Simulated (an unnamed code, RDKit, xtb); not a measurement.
# Isomers of C2H9NO2Si2, a sample narrowed down

Which of a sample of isomers of C2H9NO2Si2 is the most stable in the gas at 298.15 K, and what are its properties? The sample is small against all isomers, and the most stable one of this formula need not be in it.

The funnel: GFN2-xTB relaxations, single points with a density functional, relaxations at PBE0-D3(BJ)/def2-SVP, harmonic vibrations (at GFN2-xTB), and a last energy at a higher level. All values are calculated.

### Step 1. Drawing up candidates

Isomers were taken from a list of plausible structures; this is a sample, not all of them. That gives 14 candidates.

```csv
label,SMILES,spin
c025,C=C[SiH2]O[Si@H](N)O,singlet
c094,O=COC[SiH2]N[SiH3],singlet
c198,COC(=O)[SiH2][SiH2]N,singlet
c256,C=N[SiH2]O[SiH2]OC,singlet
c299,CC(=O)[SiH2]O[SiH2]N,singlet
c401,CN(C=O)[SiH2]O[SiH3],singlet
c502,[SiH3]N[SiH]1OCCO1,singlet
c549,CN1[SiH2]CO[Si@@H]1O,singlet
c647,N[SiH2]O[SiH2]CC=O,singlet
c681,CC(=O)O[SiH2]N[SiH3],singlet
c703,CO[SiH2][Si@H](N)C=O,singlet
c879,CC(=O)N([SiH3])[SiH2]O,singlet
c912,O[Si]1(O)C[SiH2]CN1,singlet
c995,CC(=O)N[SiH2]O[SiH3],singlet
```

Candidates are built by distance geometry, with a force field where one applies, in up to four conformers (letters a to d).

### Step 2. First filter: tight binding

All 45 starts are relaxed the same way. One of them, c549a (taken from a list of plausible isomers, embedded by distance geometry and MMFF94), in full:

Contents of start.xyz:

```xyz
16
c549a
C     -1.781188    -0.596461     0.034490
C      2.143235     0.874272    -0.116419
N     -0.349526    -0.328470     0.156252
O      2.066804     0.371187     1.228619
O      0.434042    -1.441981     2.363621
Si     0.536093     0.680816    -0.995085
Si     0.500843    -0.037083     1.554182
H     -2.336859     0.312753     0.296647
H     -2.047501    -0.926441    -0.983039
H     -2.086302    -1.389363     0.755732
H     -0.232064     1.910466    -1.115869
H      0.627154    -0.036622    -2.257362
H      2.958010     0.341227    -0.631375
H      2.430725     1.902015    -0.059193
H     -0.166072     1.062747     2.270121
H      0.681201    -2.223191     1.893904
```

Launch:

```sh
$ xtb start.xyz --gfn 2 --opt
```

Log, shortened:

```text
* xtb version 6.7.1
[...]
          :  # basis functions                  49          :
[...]
          :  # electrons                        42          :
[...]
          :  Hamiltonian                  GFN2-xTB          :
[...]
          :  net charge                          0          :
          :  unpaired electrons                  0          :
[...]
   *** convergence criteria satisfied after 13 iterations ***
[...]
   *** GEOMETRY OPTIMIZATION CONVERGED AFTER 16 ITERATIONS ***
[...]
   *** convergence criteria satisfied after 3 iterations ***
[...]
         ::                     SUMMARY                     ::
         :::::::::::::::::::::::::::::::::::::::::::::::::::::
         :: total energy             -23.524627507680 Eh    ::
         :: gradient norm              0.000631592792 Eh/a0 ::
         :: HOMO-LUMO gap              4.824748972807 eV    ::
         ::.................................................::
         :: SCC energy               -23.741217225722 Eh    ::
         :: -> isotropic ES            0.085332085577 Eh    ::
         :: -> anisotropic ES          0.000823614037 Eh    ::
         :: -> anisotropic XC         -0.000218852602 Eh    ::
         :: -> dispersion             -0.012552201906 Eh    ::
         :: repulsion energy           0.216589718042 Eh    ::
         :: add. restraining           0.000000000000 Eh    ::
         :: total charge               0.000000000000 e     ::
         :::::::::::::::::::::::::::::::::::::::::::::::::::::
[...]
        21        2.0000           -0.3651634              -9.9366 (HOMO)
        22                         -0.1878571              -5.1119 (LUMO)
[...]
          | TOTAL ENERGY              -23.524627507680 Eh   |
          | GRADIENT NORM               0.000631592792 Eh/α |
          | HOMO-LUMO GAP               4.824748972807 eV   |
           -------------------------------------------------
[...]
```

### Step 3. Distinct minima at GFN2-xTB

45 of the 45 relaxations converged; 2 ended on a minimum already found. 43 distinct structures remain, the lowest 22 here:

```
label  start            SMILES after     spin  energy (kcal/mol)
c995a  drawn    CC(=O)N[SiH2]O[SiH3]  singlet                0.0
c995b  drawn    CC(=O)N[SiH2]O[SiH3]  singlet                1.8
c401b  drawn    CN(C=O)[SiH2]O[SiH3]  singlet                5.1
c401c  drawn    CN(C=O)[SiH2]O[SiH3]  singlet                6.7
c401a  drawn    CN(C=O)[SiH2]O[SiH3]  singlet                7.4
c502d  drawn      [SiH3]N[SiH]1OCCO1  singlet                9.5
c502c  drawn      [SiH3]N[SiH]1OCCO1  singlet                9.6
c502a  drawn      [SiH3]N[SiH]1OCCO1  singlet                9.6
c502b  drawn      [SiH3]N[SiH]1OCCO1  singlet                9.8
c256a  drawn      C=N[SiH2]O[SiH2]OC  singlet               10.9
c256c  drawn      C=N[SiH2]O[SiH2]OC  singlet               10.9
c256d  drawn      C=N[SiH2]O[SiH2]OC  singlet               11.1
c256b  drawn      C=N[SiH2]O[SiH2]OC  singlet               12.1
c549a  drawn    CN1[SiH2]CO[Si@@H]1O  singlet               12.5
c025d  drawn    C=C[SiH2]O[Si@H](N)O  singlet               16.7
c025a  drawn    C=C[SiH2]O[Si@H](N)O  singlet               16.7
c025c  drawn    C=C[SiH2]O[Si@H](N)O  singlet               16.8
c879a  drawn  CC(=O)N([SiH3])[SiH2]O  singlet               18.1
c025b  drawn    C=C[SiH2]O[Si@H](N)O  singlet               18.4
c879b  drawn  CC(=O)N([SiH3])[SiH2]O  singlet               18.7
c681a  drawn    CC(=O)O[SiH2]N[SiH3]  singlet               25.6
c681c  drawn    CC(=O)O[SiH2]N[SiH3]  singlet               27.0
```

### Step 4. Screening with a density functional

A choice of the minima (the low ones first, few conformers of a pattern, up to a cap) and the lowest that fell apart get a single point at r2SCAN-D4/def2-SVP on the tight-binding geometry, and one at HF/STO-3G for comparison. The lowest singlets are also tried as triplets at the same geometry (label ending in t). Within 30 kcal/mol but not screened, among others: c401a, c502a, c502b, c256d, c256b, c025c, c025b, c681b. The first, c995a:

Contents of input.yaml:

```yaml
crystal:
  periodic: [false, false, false]
  atoms:
    - symbol: C
      position_ang: [1.586667, -2.701022, 2.006956]
    - symbol: C
      position_ang: [2.022899, -1.754021, 0.916471]
    - symbol: N
      position_ang: [1.051315, -1.223798, 0.146653]
    - symbol: O
      position_ang: [3.179108, -1.451647, 0.699107]
    - symbol: O
      position_ang: [0.222462, 0.308316, -1.791820]
    - symbol: Si
      position_ang: [1.617690, -0.130982, -1.092602]
    - symbol: Si
      position_ang: [-0.562156, 1.146984, -2.935161]
    - symbol: H
      position_ang: [2.453417, -3.036729, 2.567485]
    - symbol: H
      position_ang: [1.085955, -3.561138, 1.568197]
    - symbol: H
      position_ang: [0.892671, -2.199883, 2.678062]
    - symbol: H
      position_ang: [0.087588, -1.462549, 0.316009]
    - symbol: H
      position_ang: [2.427165, -0.850588, -2.063922]
    - symbol: H
      position_ang: [2.223287, 1.044458, -0.485996]
    - symbol: H
      position_ang: [-0.364317, 0.460547, -4.208948]
    - symbol: H
      position_ang: [-0.015868, 2.501043, -2.978369]
    - symbol: H
      position_ang: [-1.950372, 1.111760, -2.484389]
basis:
  gaussian:
    orbitals: def2-SVP
hamiltonian:
  xc: {name: r2SCAN}
  dispersion: d4
scf:
  lower_state_search: off
```

Launch:

```sh
$ dft run input.yaml --threads 4 --pin off --max-ram 7830MiB --events-out events.jsonl --progress --plain --runs-dir runs
```

Log, shortened:

```text
Warning: RAYON_NUM_THREADS=4 ignored (pool sized by the plan → 4); use --threads N
Functional definition: r2SCAN
  name "r2SCAN"
[...]
1688 factors; their error is unknown
[...]
mean field -23546.61970602 eV, -865.3223137240 hartree, gradient 1.6e-6 eV, S^2 0.000000; 0 other end points of the search recorded, 0 dependent functions left out
reference -23546.61971915 eV, -865.3223142066 hartree; 36, 36 occupied and 115, 115 virtual orbitals, 1688 factors
Total energy: -23546.71876590 eV, -865.3259541078 hartree
Checks for a lower state left out: stability, starts, cluster_reference, orbital_swaps, neighbouring_geometries, increment
```

Wall time 2 s (4 threads of Arm Neoverse V1, shared host); peak memory 0.2 GiB.

Relative energies in kcal/mol, each column from its lowest structure that stays in one piece:

```csv
label,SMILES,spin,GFN2-xTB,HF/STO-3G,r2SCAN-D4/def2-SVP
c025a,C=C[SiH2]O[Si@H](N)O,singlet,16.7,45.4,0.0
c025d,C=C[SiH2]O[Si@H](N)O,singlet,16.7,45.6,1.3
c995b,CC(=O)N[SiH2]O[SiH3],singlet,1.8,32.0,10.1
c995a,CC(=O)N[SiH2]O[SiH3],singlet,0.0,35.9,12.6
c549a,CN1[SiH2]CO[Si@@H]1O,singlet,12.5,6.5,13.1
c502d,[SiH3]N[SiH]1OCCO1,singlet,9.5,0.0,19.0
c502c,[SiH3]N[SiH]1OCCO1,singlet,9.6,1.3,20.8
c681c,CC(=O)O[SiH2]N[SiH3],singlet,27.0,24.8,21.9
c401c,CN(C=O)[SiH2]O[SiH3],singlet,6.7,42.0,23.0
c879a,CC(=O)N([SiH3])[SiH2]O,singlet,18.1,37.2,23.1
c681a,CC(=O)O[SiH2]N[SiH3],singlet,25.6,27.2,24.4
c401b,CN(C=O)[SiH2]O[SiH3],singlet,5.1,47.8,24.6
c879b,CC(=O)N([SiH3])[SiH2]O,singlet,18.7,42.7,25.8
c256a,C=N[SiH2]O[SiH2]OC,singlet,10.9,50.1,29.1
c256c,C=N[SiH2]O[SiH2]OC,singlet,10.9,50.0,29.1
c025at,C=C[SiH2]O[Si@H](N)O,triplet,–,–,95.7
c995bt,CC(=O)N[SiH2]O[SiH3],triplet,–,–,127.4
```

Measured from c025a, GFN2-xTB misplaces c401b by 36 kcal/mol against r2SCAN-D4/def2-SVP, so minima dropped on its energies alone could hide the lowest isomer.

### Step 5. Refinement at PBE0-D3(BJ)/def2-SVP

4 candidates are relaxed at PBE0-D3(BJ)/def2-SVP (chosen among the lowest in one piece, one conformer a pattern). The first, c025a:

Contents of input.yaml:

```yaml
crystal:
  periodic: [false, false, false]
  atoms:
    - {symbol: C, position_ang: [1.102764, 2.304794, -2.676561]}
    - {symbol: C, position_ang: [0.166283, 1.370893, -2.746153]}
    - {symbol: "N", position_ang: [2.794212, 1.868627, 0.509920]}
    - {symbol: O, position_ang: [1.056977, 0.040437, -0.343522]}
    - {symbol: O, position_ang: [3.713426, -0.529206, -0.410400]}
    - {symbol: Si, position_ang: [-0.028257, -0.059662, -1.533673]}
    - {symbol: Si, position_ang: [2.494474, 0.170852, 0.395106]}
    - {symbol: H, position_ang: [1.181635, 3.111948, -3.391112]}
    - {symbol: H, position_ang: [1.836069, 2.299128, -1.885433]}
    - {symbol: H, position_ang: [-0.551396, 1.421028, -3.557729]}
    - {symbol: H, position_ang: [-1.322212, 0.001082, -0.849038]}
    - {symbol: H, position_ang: [0.178735, -1.333207, -2.233012]}
    - {symbol: H, position_ang: [2.399058, -0.635235, 1.598382]}
    - {symbol: H, position_ang: [3.656059, 2.161552, 0.940886]}
    - {symbol: H, position_ang: [2.039854, 2.451717, 0.834325]}
    - {symbol: H, position_ang: [3.979530, -0.208293, -1.268222]}
basis:
  gaussian:
    orbitals: def2-SVP
total_charge: 0
magnetization:
  spin_polarized: false
hamiltonian:
  xc: pbe0
  dispersion: d3bj
scf:
  lower_state_search: off
relax:
  f_tol: 0.006
```

Launch:

```sh
$ dft run input.yaml --threads 4 --pin off --max-ram 7830MiB --events-out events.jsonl --progress --plain --runs-dir runs
```

Log:

```text
Warning: RAYON_NUM_THREADS=4 ignored (pool sized by the plan → 4); use --threads N
The last accepted step is kept in runs//last_step.txt (removed where the run ends without a failure and the disk answers)
Functional definition: PBE0
  name "PBE0"
  parameter a = 0.25
  parameter kappa = 0.804
  parameter beta = 0.06672455060314922
  exchange = (1 - a)*pbe_x(kappa = kappa, mu = beta*pi^2/3) + a*exact_x
  correlation = pbe_c(beta = beta)
these checks for a lower state are left out or cut short: stability, starts, cluster_reference, orbital_swaps, neighbouring_geometries, increment
1599 factors; integrals over basis functions are off by at most 4.5e-4 eV
mean field evaluation 1: about -23523.8204 eV, gradient 8.4e1 eV
mean field evaluation 2: about -23513.9857 eV, gradient 1.1e2 eV
mean field evaluation 4: about -23537.3003 eV, gradient 4.5e0 eV
mean field evaluation 8: about -23537.3568 eV, gradient 7.3e-2 eV
mean field evaluation 16: about -23537.3568 eV, gradient 1.7e-5 eV
mean field -23537.35678480 eV, -864.9819076478 hartree, gradient 4.7e-6 eV, S^2 0.000000; 0 other end points of the search recorded, 0 dependent functions left out
the calculation of the forces begins
reference -23537.35681856 eV, -864.9819088887 hartree; 36, 36 occupied and 115, 115 virtual orbitals, 1599 factors
relax step   1: F+E_penalty+E_count = -23537.72143416 eV  Δ(F+E_penalty+E_count) = +0.000e0 eV  max|allowed force component| = 8.781e-1 eV/Å  Δτ_max = 0.0000 Å  (15 SCF iters, accepted)
these checks for a lower state are left out or cut short: stability, starts, cluster_reference, orbital_swaps, neighbouring_geometries, increment
1599 factors; integrals over basis functions are off by at most 5.3e-4 eV
mean field -23537.49129233 eV, -864.9868507085 hartree, gradient 1.5e-6 eV, S^2 0.000000; 0 other end points of the search recorded, 0 dependent functions left out
the calculation of the forces begins
reference -23537.49132650 eV, -864.9868519644 hartree; 36, 36 occupied and 115, 115 virtual orbitals, 1599 factors
relax step   2: F+E_penalty+E_count = -23537.85280918 eV  Δ(F+E_penalty+E_count) = -1.314e-1 eV  max|allowed force component| = 5.019e-1 eV/Å  Δτ_max = 0.0981 Å  (21 SCF iters, accepted)
these checks for a lower state are left out or cut short: stability, starts, cluster_reference, orbital_swaps, neighbouring_geometries, increment
1599 factors; integrals over basis functions are off by at most 5.6e-4 eV
mean field evaluation 32: about -23537.4881 eV, gradient 1.7e-6 eV
mean field -23537.48808177 eV, -864.9867327227 hartree, gradient 1.7e-6 eV, S^2 0.000000; 0 other end points of the search recorded, 0 dependent functions left out
the calculation of the forces begins
reference -23537.48811601 eV, -864.9867339808 hartree; 36, 36 occupied and 115, 115 virtual orbitals, 1599 factors
relax step   3: F+E_penalty+E_count = -23537.84948257 eV  Δ(F+E_penalty+E_count) = +3.327e-3 eV  max|allowed force component| = 4.504e-1 eV/Å  Δτ_max = 0.1018 Å  (19 SCF iters, rejected (line search))
[... from here on, the SCF cycles and remarks between the steps are left out ...]
relax step   4: F+E_penalty+E_count = -23537.87802575 eV  Δ(F+E_penalty+E_count) = -2.522e-2 eV  max|allowed force component| = 1.588e-1 eV/Å  Δτ_max = 0.0509 Å  (21 SCF iters, accepted)
relax step   5: F+E_penalty+E_count = -23537.87417673 eV  Δ(F+E_penalty+E_count) = +3.849e-3 eV  max|allowed force component| = 1.894e-1 eV/Å  Δτ_max = 0.1000 Å  (19 SCF iters, rejected (line search))
relax step   6: F+E_penalty+E_count = -23537.88401091 eV  Δ(F+E_penalty+E_count) = -5.985e-3 eV  max|allowed force component| = 6.328e-2 eV/Å  Δτ_max = 0.0500 Å  (21 SCF iters, accepted)
relax step   7: F+E_penalty+E_count = -23537.88754096 eV  Δ(F+E_penalty+E_count) = -3.530e-3 eV  max|allowed force component| = 4.672e-2 eV/Å  Δτ_max = 0.0500 Å  (20 SCF iters, accepted)
relax step   8: F+E_penalty+E_count = -23537.89115442 eV  Δ(F+E_penalty+E_count) = -3.613e-3 eV  max|allowed force component| = 8.650e-2 eV/Å  Δτ_max = 0.0731 Å  (20 SCF iters, accepted)
relax step   9: F+E_penalty+E_count = -23537.89329027 eV  Δ(F+E_penalty+E_count) = -2.136e-3 eV  max|allowed force component| = 2.473e-1 eV/Å  Δτ_max = 0.1097 Å  (20 SCF iters, accepted)
relax step  10: F+E_penalty+E_count = -23537.89402387 eV  Δ(F+E_penalty+E_count) = -7.336e-4 eV  max|allowed force component| = 3.048e-1 eV/Å  Δτ_max = 0.0820 Å  (20 SCF iters, accepted)
relax step  11: F+E_penalty+E_count = -23537.90264319 eV  Δ(F+E_penalty+E_count) = -8.619e-3 eV  max|allowed force component| = 1.194e-1 eV/Å  Δτ_max = 0.2000 Å  (18 SCF iters, accepted)
relax step  12: F+E_penalty+E_count = -23537.90741031 eV  Δ(F+E_penalty+E_count) = -4.767e-3 eV  max|allowed force component| = 1.495e-1 eV/Å  Δτ_max = 0.0701 Å  (20 SCF iters, accepted)
relax step  13: F+E_penalty+E_count = -23537.91072393 eV  Δ(F+E_penalty+E_count) = -3.314e-3 eV  max|allowed force component| = 1.140e-1 eV/Å  Δτ_max = 0.1028 Å  (20 SCF iters, accepted)
relax step  14: F+E_penalty+E_count = -23537.91319699 eV  Δ(F+E_penalty+E_count) = -2.473e-3 eV  max|allowed force component| = 1.038e-1 eV/Å  Δτ_max = 0.0860 Å  (20 SCF iters, accepted)
relax step  15: F+E_penalty+E_count = -23537.91521092 eV  Δ(F+E_penalty+E_count) = -2.014e-3 eV  max|allowed force component| = 1.120e-1 eV/Å  Δτ_max = 0.0798 Å  (20 SCF iters, accepted)
relax step  16: F+E_penalty+E_count = -23537.91541799 eV  Δ(F+E_penalty+E_count) = -2.071e-4 eV  max|allowed force component| = 1.506e-1 eV/Å  Δτ_max = 0.0758 Å  (20 SCF iters, accepted)
relax step  17: F+E_penalty+E_count = -23537.91677170 eV  Δ(F+E_penalty+E_count) = -1.354e-3 eV  max|allowed force component| = 1.083e-1 eV/Å  Δτ_max = 0.0138 Å  (21 SCF iters, accepted)
relax step  18: F+E_penalty+E_count = -23537.91698945 eV  Δ(F+E_penalty+E_count) = -2.177e-4 eV  max|allowed force component| = 1.310e-1 eV/Å  Δτ_max = 0.0213 Å  (21 SCF iters, accepted)
relax step  19: F+E_penalty+E_count = -23537.91754120 eV  Δ(F+E_penalty+E_count) = -5.518e-4 eV  max|allowed force component| = 5.933e-2 eV/Å  Δτ_max = 0.0156 Å  (15 SCF iters, accepted)
relax step  20: F+E_penalty+E_count = -23537.91774339 eV  Δ(F+E_penalty+E_count) = -2.022e-4 eV  max|allowed force component| = 3.224e-2 eV/Å  Δτ_max = 0.0077 Å  (14 SCF iters, accepted)
relax step  21: F+E_penalty+E_count = -23537.91778102 eV  Δ(F+E_penalty+E_count) = -3.763e-5 eV  max|allowed force component| = 1.587e-2 eV/Å  Δτ_max = 0.0175 Å  (21 SCF iters, accepted)
relax step  22: F+E_penalty+E_count = -23537.91778228 eV  Δ(F+E_penalty+E_count) = -1.250e-6 eV  max|allowed force component| = 1.627e-2 eV/Å  Δτ_max = 0.0075 Å  (15 SCF iters, accepted)
relax step  23: F+E_penalty+E_count = -23537.91783252 eV  Δ(F+E_penalty+E_count) = -5.024e-5 eV  max|allowed force component| = 9.181e-3 eV/Å  Δτ_max = 0.0090 Å  (14 SCF iters, accepted)
these checks for a lower state are left out or cut short: stability, starts, cluster_reference, orbital_swaps, neighbouring_geometries, increment
1599 factors; integrals over basis functions are off by at most 6.1e-4 eV
mean field -23537.53288443 eV, -864.9883791900 hartree, gradient 2.4e-6 eV, S^2 0.000000; 0 other end points of the search recorded, 0 dependent functions left out
the calculation of the forces begins
reference -23537.53291777 eV, -864.9883804152 hartree; 36, 36 occupied and 115, 115 virtual orbitals, 1599 factors
relax step  24: F+E_penalty+E_count = -23537.91786648 eV  Δ(F+E_penalty+E_count) = -3.397e-5 eV  max|allowed force component| = 5.302e-3 eV/Å  Δτ_max = 0.0056 Å  (13 SCF iters, accepted)
Total energy: -23537.91789982 eV, -865.0025282448 hartree
Atom 0 at     1.266194     2.180469    -2.572751 Å, force     0.004106     0.004269     0.003541 eV/Å
Atom 1 at     0.438106     1.143044    -2.755020 Å, force    -0.005302    -0.003214    -0.004713 eV/Å
Atom 2 at     2.778392     1.876594     0.707194 Å, force    -0.003594    -0.004404     0.000059 eV/Å
Atom 3 at     0.825064     0.204749    -0.036637 Å, force    -0.000502     0.000643    -0.000245 eV/Å
Atom 4 at     3.367735    -0.237523    -0.980225 Å, force     0.000017     0.000102    -0.000368 eV/Å
Atom 5 at    -0.082818    -0.042663    -1.406354 Å, force    -0.000465    -0.000221     0.001527 eV/Å
Atom 6 at     2.445354     0.231161     0.312878 Å, force    -0.000504     0.001270    -0.001862 eV/Å
Atom 7 at     1.536312     2.852585    -3.395649 Å, force     0.000255    -0.000446    -0.000624 eV/Å
Atom 8 at     1.707110     2.410918    -1.593979 Å, force    -0.000400    -0.000189    -0.000254 eV/Å
Atom 9 at     0.029108     0.980533    -3.762654 Å, force     0.001258     0.000025     0.001934 eV/Å
Atom 10 at    -1.515069     0.171781    -1.048210 Å, force    -0.000213     0.000028    -0.000532 eV/Å
Atom 11 at     0.075642    -1.443689    -1.902561 Å, force     0.000718    -0.000488     0.000237 eV/Å
Atom 12 at     2.727017    -0.778517     1.360660 Å, force     0.000654     0.001232     0.000068 eV/Å
Atom 13 at     3.714605     2.154837     0.980292 Å, force     0.003071     0.002191     0.000593 eV/Å
Atom 14 at     2.079233     2.395107     1.228562 Å, force     0.001210    -0.001007    -0.001125 eV/Å
Atom 15 at     3.305227     0.337069    -1.751781 Å, force    -0.000309     0.000211     0.001763 eV/Å
Dipole moment:     0.102397     0.472686    -0.030565 e Å
Checks for a lower state left out: stability, starts, cluster_reference, orbital_swaps, neighbouring_geometries, increment
```

It took 61 s on 4 threads of Arm Neoverse V1, shared host; peak memory 0.41 GiB.

Energy change by step (eV): 0.0000, -0.1314, -0.1280, -0.1566, -0.1527, -0.1626, -0.1661, -0.1697, -0.1719, -0.1726, -0.1812, -0.1860, -0.1893, -0.1918, -0.1938, -0.1940, -0.1953, -0.1956, -0.1961, -0.1963, -0.1963, -0.1963, -0.1964, -0.1964.

After the run. Bond lengths: C1–C2 1.340 Å, C2–Si6 1.870 Å, O4–Si6 1.662 Å, N3–Si7 1.724 Å, O4–Si7 1.658 Å, O5–Si7 1.656 Å, C1–H8 1.096 Å, C1–H9 1.098 Å, C2–H10 1.100 Å, Si6–H11 1.492 Å, Si6–H12 1.495 Å, Si7–H13 1.482 Å, N3–H14 1.014 Å, N3–H15 1.015 Å, O5–H16 0.964 Å. Some angles: C1–C2–Si6 124.4°, C2–Si6–O4 110.4°, Si6–O4–Si7 135.2°, N3–Si7–O4 104.6°, N3–Si7–O5 109.9°, O4–Si7–O5 112.0°, C1–C2–H10 118.0°, Si6–C2–H10 117.6°, C2–C1–H8 121.7°, C2–C1–H9 122.1°.

(Continued in part 2 of 2.)
